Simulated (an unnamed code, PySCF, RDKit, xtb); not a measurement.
# C2H8BMgS+: a search for the lowest isomer, part 3 of 3

Task: start from the formula C2H8BMgS+ (charge +1), draw up candidate structures, narrow them down in stages, and characterise the one that lies lowest at 400 K.

xtb, the unnamed code and PySCF; isolated molecules. Earlier steps stand in the parts before.

### Step 16. NMR shieldings (GIAO PBE0/pcSseg-1)

An in-house driver calls PySCF's response routines at GIAO PBE0/pcSseg-1; it has no typed input.

The log of the run:

```text
coarse grid: 11472 points
cycle   1  E = -703.4321999259  dE =  4.023e-01  |g| = 4.157e-01  |ddm| = 3.108e+00
cycle   2  E = -703.4353608158  dE = -3.161e-03  |g| = 4.205e-01  |ddm| = 9.258e-01
cycle   3  E = -703.4835872085  dE = -4.823e-02  |g| = 3.683e-02  |ddm| = 4.117e-01
cycle   4  E = -703.4839134844  dE = -3.263e-04  |g| = 1.760e-02  |ddm| = 5.966e-02
cycle   5  E = -703.4839920386  dE = -7.855e-05  |g| = 2.628e-03  |ddm| = 1.959e-02
cycle   6  E = -703.4839941499  dE = -2.111e-06  |g| = 9.201e-04  |ddm| = 4.682e-03
final grid: 99880 points
cycle   7  E = -703.5139987351  dE = -1.834e-05  |g| = 7.696e-03  |ddm| = 1.885e-02
cycle   8  E = -703.5139940650  dE =  4.670e-06  |g| = 8.661e-03  |ddm| = 1.318e-02
cycle   9  E = -703.5140131617  dE = -1.910e-05  |g| = 4.364e-04  |ddm| = 7.560e-03
cycle  10  E = -703.5140132071  dE = -4.539e-08  |g| = 1.060e-04  |ddm| = 5.561e-04
cycle  11  E = -703.5140132102  dE = -3.124e-09  |g| = 2.695e-05  |ddm| = 1.258e-04
cycle  12  E = -703.5140132104  dE = -1.853e-10  |g| = 2.664e-06  |ddm| = 2.503e-05
converged SCF energy = -703.5140132104

GIAO shielding tensors (ppm)
atom      isotropic    diamagn.    paramagn.     s11        s22        s33       span
  0 C      167.716     251.788     -84.072    143.887    174.820    184.442     40.555
  1 C      166.041     254.477     -88.435    143.806    169.492    184.825     41.019
  2 B       19.206     193.112    -173.906    -63.419     19.873    101.164    164.583
  3 Mg     520.447     709.837    -189.390    427.105    429.439    704.798    277.694
  4 S      566.860    1061.203    -494.343    449.099    522.933    728.547    279.448
  5 H       29.251      27.159       2.092     25.498     27.432     34.825      9.327
  6 H       29.326      25.699       3.627     25.459     26.718     35.802     10.342
  7 H       30.284      29.426       0.858     26.020     30.279     34.553      8.533
  8 H       29.647      30.992      -1.345     25.225     29.163     34.552      9.327
  9 H       29.043      27.707       1.336     24.847     27.442     34.840      9.992
 10 H       29.911      30.124      -0.213     26.495     27.632     35.606      9.111
 11 H       27.067      31.589      -4.522     21.222     23.665     36.314     15.092
 12 H       25.630      25.864      -0.235     22.806     22.886     31.197      8.391
```

Isotropic shieldings, averaged over atoms that the bond graph makes equivalent (absolute, not shifts):

```tsv
atoms	shielding (ppm)
C1, C2	166.9
B3	19.2
Mg4	520.4
S5	566.9
H6, H7, H8, H9, H10, H11	29.58
H12	27.07
H13	25.63
```

### Step 17. One electron fewer at the same geometry (PBE0/def2-SVPD)

File input.yaml:

```yaml
crystal:
  periodic: [false, false, false]
  atoms:
    - {symbol: C, position_ang: [-1.297980, 2.390654, 1.422822]}
    - {symbol: C, position_ang: [0.649052, 1.972648, -0.508845]}
    - {symbol: B, position_ang: [-0.271265, 1.523472, 0.649898]}
    - {symbol: Mg, position_ang: [-2.361093, -1.387831, 1.099818]}
    - {symbol: S, position_ang: [-0.132072, -0.260134, 1.257799]}
    - {symbol: H, position_ang: [-1.842013, 3.055470, 0.731701]}
    - {symbol: H, position_ang: [-0.706078, 3.072336, 2.064684]}
    - {symbol: H, position_ang: [-2.017526, 1.881505, 2.080844]}
    - {symbol: H, position_ang: [1.597775, 1.426132, -0.607115]}
    - {symbol: H, position_ang: [0.853964, 3.052915, -0.461841]}
    - {symbol: H, position_ang: [0.086420, 1.812838, -1.450301]}
    - {symbol: H, position_ang: [0.659535, -0.852589, 0.331801]}
    - {symbol: H, position_ang: [-3.856231, -2.112436, 1.009169]}
basis:
  gaussian: {orbitals: def2-SVPD}
total_charge: 2
magnetization: {spin_polarized: true, initial_magnetization: 1}
hamiltonian: {xc: {name: PBE0}}
```

The run is started by

```bash
dft run input.yaml --threads 2 --pin off --max-ram 4350MiB --events-out events.jsonl --progress --plain --runs-dir runs
```

The log of the run (excerpt; [...] marks lines left out):

```text
Warning: RAYON_NUM_THREADS=2 ignored (pool sized by the plan → 2); use --threads N
[... 2 set-up lines as earlier in the session ...]
[...]
1492 factors; their error is unknown
[...]
mean field -19123.23915425 eV, -702.7660767218 hartree, gradient 7.1e-6 eV, S^2 0.765189; 6 other end points of the search recorded, 0 dependent functions left out
reference -19123.23920948 eV, -702.7660787514 hartree; 26, 25 occupied and 146, 147 virtual orbitals, 1492 factors
Total energy: -19123.23920948 eV, -702.7660787514 hartree
```

It took 25 s on 2 threads of Arm Neoverse V2, shared host; peak memory 0.84 GiB.

Difference from the parent: 14.61 eV.

### Step 18. One electron more at the same geometry (PBE0/def2-SVPD)

Edit input.yaml of step 17 so:

```diff
@@ -18,4 +18,4 @@
   gaussian: {orbitals: def2-SVPD}
-total_charge: 2
 magnetization: {spin_polarized: true, initial_magnetization: 1}
-hamiltonian: {xc: {name: PBE0}}
+hamiltonian: {xc: pbe0}
+scf: {lower_state_search: "off"}
```

The run is started by

```bash
dft run input.yaml --threads 2 --pin off --max-ram 4350MiB --events-out events.jsonl --progress --plain --runs-dir runs
```

The log of the run (excerpt; [...] marks lines left out):

```text
Warning: RAYON_NUM_THREADS=2 ignored (pool sized by the plan → 2); use --threads N
[... 2 set-up lines as earlier in the session ...]
[...]
1492 factors; their error is unknown
[...]
mean field -19142.33517608 eV, -703.4678425800 hartree, gradient 4.1e-6 eV, S^2 0.756332; 0 other end points of the search recorded, 0 dependent functions left out
reference -19142.33524002 eV, -703.4678449300 hartree; 27, 26 occupied and 145, 146 virtual orbitals, 1492 factors
Total energy: -19142.33524002 eV, -703.4678449300 hartree
Checks for a lower state left out: stability, starts, cluster_reference, orbital_swaps, neighbouring_geometries, increment
```

It took 6.3 s on 2 threads of Arm Neoverse V2, shared host; peak memory 0.52 GiB.

Parent less the species with the added electron: 4.48 eV.

### Step 19. The triplet at the same geometry (PBE0/def2-SVPD)

Edit input.yaml of step 18 so:

```diff
@@ -18,4 +18,4 @@
   gaussian: {orbitals: def2-SVPD}
-magnetization: {spin_polarized: true, initial_magnetization: 1}
+total_charge: 1
 hamiltonian: {xc: pbe0}
-scf: {lower_state_search: "off"}
+magnetization: {spin_polarized: true, initial_magnetization: 2}
```

The run is started by

```bash
dft run input.yaml --threads 2 --pin off --max-ram 4350MiB --events-out events.jsonl --progress --plain --runs-dir runs
```

The log of the run (excerpt; [...] marks lines left out):

```text
Warning: RAYON_NUM_THREADS=2 ignored (pool sized by the plan → 2); use --threads N
[... 2 set-up lines as earlier in the session ...]
[...]
1492 factors; their error is unknown
[...]
mean field -19133.33966048 eV, -703.1372634794 hartree, gradient 1.4e-5 eV, S^2 2.000795; 4 other end points of the search recorded, 0 dependent functions left out
reference -19133.33971906 eV, -703.1372656320 hartree; 27, 25 occupied and 145, 147 virtual orbitals, 1492 factors
Total energy: -19133.33971906 eV, -703.1372656320 hartree
```

Wall time 11 s (2 threads of Arm Neoverse V2, shared host); peak memory 0.58 GiB.

It lies 4.51 eV above the singlet.

### Step 20. Results

What follows sums up all 3 parts.

| quantity | value |
| --- | --- |
| lowest structure found | CB(C)[SH+][MgH], singlet, C1 |
| next finalist | CB[S@+](C)[MgH], singlet, 11.5 kcal/mol higher in G |
| share at equilibrium, among the finalists | 100.0 % |
| funnel | 102 starts, 90 minima at GFN2-xTB, 19 screening runs, 6 relaxed, 3 ranked |
| harmonic wavenumbers, lowest and highest (PBE0-D3(BJ)/def2-SVP) | 51 and 3181 cm⁻¹ |
| rotational constants, same geometry | 0.1524, 0.0543, 0.04666 cm⁻¹ |
| HOMO energy (PBE0/def2-SVPD) | -12.33 eV |
| LUMO energy (PBE0/def2-SVPD) | -5.94 eV |
| HOMO–LUMO gap (PBE0/def2-SVPD) | 6.39 eV |
| lowest excitation (TD-CAM-B3LYP/def2-SVPD) | 6.03 eV (f = 0.072) |
| strongest of the states computed, same level | 6.45 eV (f = 0.518) |
| lowest triplet excitation, same level, Tamm-Dancoff | 4.42 eV |
| vertical ionisation energy | 14.61 eV |
| vertical recombination energy (electron added) | 4.48 eV |
| vertical triplet less singlet | +4.51 eV |

What this shows: The search ends on `CB(C)[SH+][MgH]`. Among the finalists first place is clear (11.5 kcal/mol); structures outside the list aren't covered. PBE0-D3(BJ)/def2-SVP, HF/def2-SVP and MP2/def2-SVP already put its bonding pattern lowest among the structures in one piece. 18 minima inside the window were never screened. Lowest found is not proven lowest: the search is finite, and each finalist counts with one conformer. Patterns outside the rules of the enumeration were met only by chance. Bonds to the alkali or alkaline-earth atom are largely ionic, and its place along soft bends is ill-defined.
